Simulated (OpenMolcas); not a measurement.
# MCPF/ANO-R0 (DKH4, electric field -0.02 a.u., field axis x) run of CH3BTe (SMILES B1C[Te]1)

What is the energy change on altering one bond length of CH3BTe at MCPF/ANO-R0 (DKH4, electric field -0.02 a.u., field axis x)? 

The results are computed with OpenMolcas 26.06.

**1. The system as given**

CH3BTe: 6 atoms, total charge 0, spin state singlet. As SMILES, `B1C[Te]1`. The shape comes from GFN2-xTB, which is rough for such elements, and wasn't checked as a minimum.

Bond lengths: B1–C2 1.519 Å, B1–Te3 2.072 Å, C2–Te3 2.212 Å, B1–H4 1.154 Å, C2–H5 1.080 Å, C2–H6 1.080 Å. Angles: B1–C2–Te3 64.4°, C2–B1–Te3 74.3°, B1–Te3–C2 41.4°, B1–C2–H5 122.0°, B1–C2–H6 122.0°, Te3–C2–H5 113.9°, Te3–C2–H6 113.8°, C2–B1–H4 143.4°, Te3–B1–H4 142.4°, H5–C2–H6 111.3°.

**2. A single-point energy at MCPF/ANO-R0 (DKH4, electric field -0.02 a.u., field axis x)**

Contents of input.xyz:

```xyz
6

B     -0.475950    -0.603850    -0.470850
C      0.176710     0.583020     0.216120
Te     1.031450    -1.396630     0.708540
H     -1.311740    -0.902480    -1.208470
H      0.861710     1.238170    -0.302210
H     -0.282170     1.081770     1.056880
```

Contents of run.inp:

```
&GATEWAY
  Coord=input.xyz
  Basis=ANO-R0
  Group=NoSym

&SEWARD
  Relativistic=R04O02
  Expert

&FFPT
  Dipole
  X 0.02

&SCF
  PrOrbitals=1 1

&MOTRA
  Frozen=20

&GUGA
  Electrons=26
  Spin=1
  Inactive=13
  Active=0
  CIAll=1

&CPF
  MCPF
```

Started as:

```console
$ export MOLCAS_MEM=1860
$ pymolcas run.inp > run.log
```

Log, shortened:

```text
--- Start Module: gateway ---
[...]
--- Stop Module: gateway /rc=_RC_ALL_IS_WELL_ ---
[...]
 ###    WARNING:  EXPERT option is ON!                                       ###
 ###############################################################################
               SEWARD will generate:
[...]
      Basis functions           40
[...]
       Convergence after  12 Iterations
[...]
::    Total SCF energy                              -6854.4004902297
[...]
      Total spin, S                                     0.0000000000
[...]
      *** WARNING: Default frozen orbitals is overwritten by user input.
      *** Default values:  20
[...]
--- Start Module: guga ---
[...]
--- Stop Module: guga /rc=_RC_ALL_IS_WELL_ ---
--- Start Module: cpf ---
[...]
      Active orbitals                            0       0
[...]
      Spin quantum number                      0.0
[...]
     FINAL MCPF ENERGY        -6854.54762401
     FINAL CORRELATION ENERGY   -0.14713378  REFERENCE ENERGY   -6854.40049023
[...]
      Total electronic charge=   66.000000
      Total            charge=   -0.000000
[...]
      Dipole Moment (debye):
      Origin of the operator (angstrom)=    0.8345   -1.1521    0.5707
                   X= -6.0111E-02               Y= -1.7687E-03               Z=  8.0069E-01           Total=  8.0295E-01
      Quadrupole Moment (debye*angstrom):
[...]
--- Stop Module: cpf /rc=_RC_ALL_IS_WELL_ ---
[...]
```

It took 3.9 s on 1 thread of AMD EPYC 9R45 (Zen 5), shared host; peak memory 0.41 GiB.

**3. The distorted shape**

Contents of input.xyz:

```xyz
6

B     -0.544474    -0.669388    -0.418999
C      0.108186     0.517482     0.267971
Te     0.962926    -1.462168     0.760391
H     -1.380264    -0.968018    -1.156619
H      0.861710     1.238170    -0.302210
H     -0.350694     1.016232     1.108731
```

Contents of run.input:

```
* CH3BTe MCPF

&GATEWAY
 COORD=input.xyz
 BASIS=ANO-R0
 GROUP=NoSym

&SEWARD
 RELATIVISTIC=R04O02
 EXPERT

&FFPT
 DIPOLE
 X 0.02

&SCF
 PRORBITALS=1 1

&MOTRA
 FROZEN=20

&GUGA
 ELECTRONS=26
 SPIN=1
 INACTIVE=13
 ACTIVE=0
 CIALL=1

&CPF
 MCPF
```

Started as:

```console
$ export MOLCAS_MEM=1860
$ pymolcas run.input > run.log
```

Log, shortened:

```text
--- Start Module: gateway ---
[...]
--- Stop Module: gateway /rc=_RC_ALL_IS_WELL_ ---
[...]
 ###    WARNING:  EXPERT option is ON!                                       ###
 ###############################################################################
               SEWARD will generate:
[...]
      Basis functions           40
[...]
       Convergence after  12 Iterations
[...]
::    Total SCF energy                              -6854.4076956235
[...]
      Total spin, S                                     0.0000000000
[...]
      *** WARNING: Default frozen orbitals is overwritten by user input.
      *** Default values:  20
[...]
--- Start Module: guga ---
[...]
--- Stop Module: guga /rc=_RC_ALL_IS_WELL_ ---
--- Start Module: cpf ---
[...]
      Active orbitals                            0       0
[...]
      Spin quantum number                      0.0
[...]
     FINAL MCPF ENERGY        -6854.55798990
     FINAL CORRELATION ENERGY   -0.15029428  REFERENCE ENERGY   -6854.40769562
[...]
      Total electronic charge=   66.000000
      Total            charge=   -0.000000
[...]
      Dipole Moment (debye):
      Origin of the operator (angstrom)=    0.7664   -1.2172    0.6222
                   X= -1.5012E-01               Y= -1.4969E-01               Z=  9.2056E-01           Total=  9.4465E-01
      Quadrupole Moment (debye*angstrom):
[...]
--- Stop Module: cpf /rc=_RC_ALL_IS_WELL_ ---
[...]
```

Wall time 3.3 s (1 thread of AMD EPYC 9R45 (Zen 5), shared host); peak memory 0.41 GiB.

**4. Summary of results**

At MCPF/ANO-R0 (DKH4, electric field -0.02 a.u., field axis x), 20 core orbitals frozen:

| quantity | value |
| --- | --- |
| first shape: total energy | -6854.54762 Eh |
| first shape: dipole moment (mean-field density) | 1.52 D |
| first shape: HOMO–LUMO gap (Hartree–Fock orbitals) | 10.89 eV |
| first shape: correlation energy (20 core orbitals frozen) | -147.1 mEh |
| distorted shape: total energy | -6854.55799 Eh |
| distorted shape: dipole moment (mean-field density) | 1.54 D |
| distorted shape: HOMO–LUMO gap (Hartree–Fock orbitals) | 10.77 eV |
| distorted shape: correlation energy (20 core orbitals frozen) | -150.3 mEh |
| energy change with the C2–H5 bond stretched from 1.080 to 1.188 Å | -0.282 eV |

In words: With the C2–H5 bond stretched from 1.080 to 1.188 Å the energy falls by 0.28 eV (6.5 kcal/mol). The first shape isn't relaxed at this level, so the change isn't measured from a minimum. The minimal basis adds a large error of its own. Mulliken charges (first shape) of the mean-field density run from -0.81 on C2 to +0.36 on H6. Mulliken charges (distorted shape) of the mean-field density run from -0.73 on C2 to +0.36 on H6.
